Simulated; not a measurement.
# CH2Ga (doublet): inputs that go wrong at a displaced geometry (v1)

2 inputs are run for CH2Ga (doublet) as typed; the log has to tell whether the result can be used and what must change.

Method: the settings change from run to run; program: unnamed code, Gaussian basis.

26 further runs of the same task are left out: 4 for a known fault of the program, 8 that didn't finish, 14 set aside as unsound or not needed.

## Step 1: The geometry

The geometry is a PBE0/def2-TZVP stationary point (not a proven minimum) with its atoms shifted at random (size 0.040 Å). No spin-orbit coupling is included. The filled d shell of Ga may be among the frozen orbitals whatever the setting's name suggests; the logs give the count.

4 atoms, charge 0, spin multiplicity 2.

Atoms are counted from 1 here; the program's logs count them from 0.

Bond lengths: C1–Ga2 2.026 Å, C1–H3 1.029 Å, C1–H4 1.066 Å. Angles: Ga2–C1–H3 123.1°, Ga2–C1–H4 124.6°, H3–C1–H4 112.3°.

Geometry (Å):

```xyz
4
CH2Ga
C     0.00080    0.01316    1.67269
Ga   -0.00004   -0.00299   -0.35337
H     0.04793   -0.84339    2.24112
H    -0.05485    0.89322    2.27092
```

## Step 2: Try 1

Contents of in.yaml:

```yaml
crystal:
  periodic: [false, false, false]
  atoms:
    - {symbol: C, position_ang: [0.000796, 0.013156, 1.672686]}
    - {symbol: Ga, position_ang: [-0.000037, -0.002987, -0.353370]}
    - {symbol: H, position_ang: [0.047927, -0.843386, 2.241117]}
    - {symbol: H, position_ang: [-0.054850, 0.893219, 2.270920]}
basis:
  gaussian: {orbitals: 6-31G, fitting: {mean_field: def2-universal-jkfit}}
magnetization: {spin_polarized: false, initial_magnetization: 1}
correlation: {active_space: {window: {electrons: 3, orbitals: 3}, states: [{multiplicity: 2, weights: [1, 1]}], root: 5}}
accuracy: high
scf: {lower_state_search: light}
```

The run is started by

```console
dft run in.yaml --threads 1 --pin off --events-out ev --progress --plain --max-ram 2393MiB
```

Output:

```text
Error: the active space averages no state 5, counted from zero
```

Wall time 0.03 s (1 thread of Arm Neoverse N1, shared host).

Diagnosis: The run was refused. The root asked for lies beyond the states averaged. Cure: average more states or name a lower root.

## Step 3: Try 2

Contents of in.yaml:

```yaml
crystal:
  periodic: [false, false, false]
  atoms:
    - {symbol: C, position_ang: [0.000796, 0.013156, 1.672686]}
    - {symbol: Ga, position_ang: [-0.000037, -0.002987, -0.353370]}
    - {symbol: H, position_ang: [0.047927, -0.843386, 2.241117]}
    - {symbol: H, position_ang: [-0.054850, 0.893219, 2.270920]}
basis:
  gaussian: {orbitals: cc-pVDZ}
correlation: {active_space: {window: {electrons: 3, orbitals: 3}}}
scf: {lower_state_search: off}
magnetization: {spin_polarized: true, initial_magnetization: 1}
```

The command is unchanged.

Output:

```text
Error: invalid value for `correlation.active_space`: it starts from restricted Hartree–Fock orbitals; set hamiltonian.xc: hf without magnetization.spin_polarized
```

Run time: 0.03 s. Hardware: 1 thread of Arm Neoverse N1, shared host.

**Diagnosis.** The run was refused. An active space is asked on unrestricted orbitals. To mend it, drop spin_polarized: true.

## Step 4: How the runs ended

```
try                level    ended                                               cause    time
  1    CASSCF(3,3)/6-31G  refused  the root asked for lies beyond the states averaged  0.03 s
  2  CASSCF(3,3)/cc-pVDZ  refused   an active space is asked on unrestricted orbitals  0.03 s
```

2 refused.
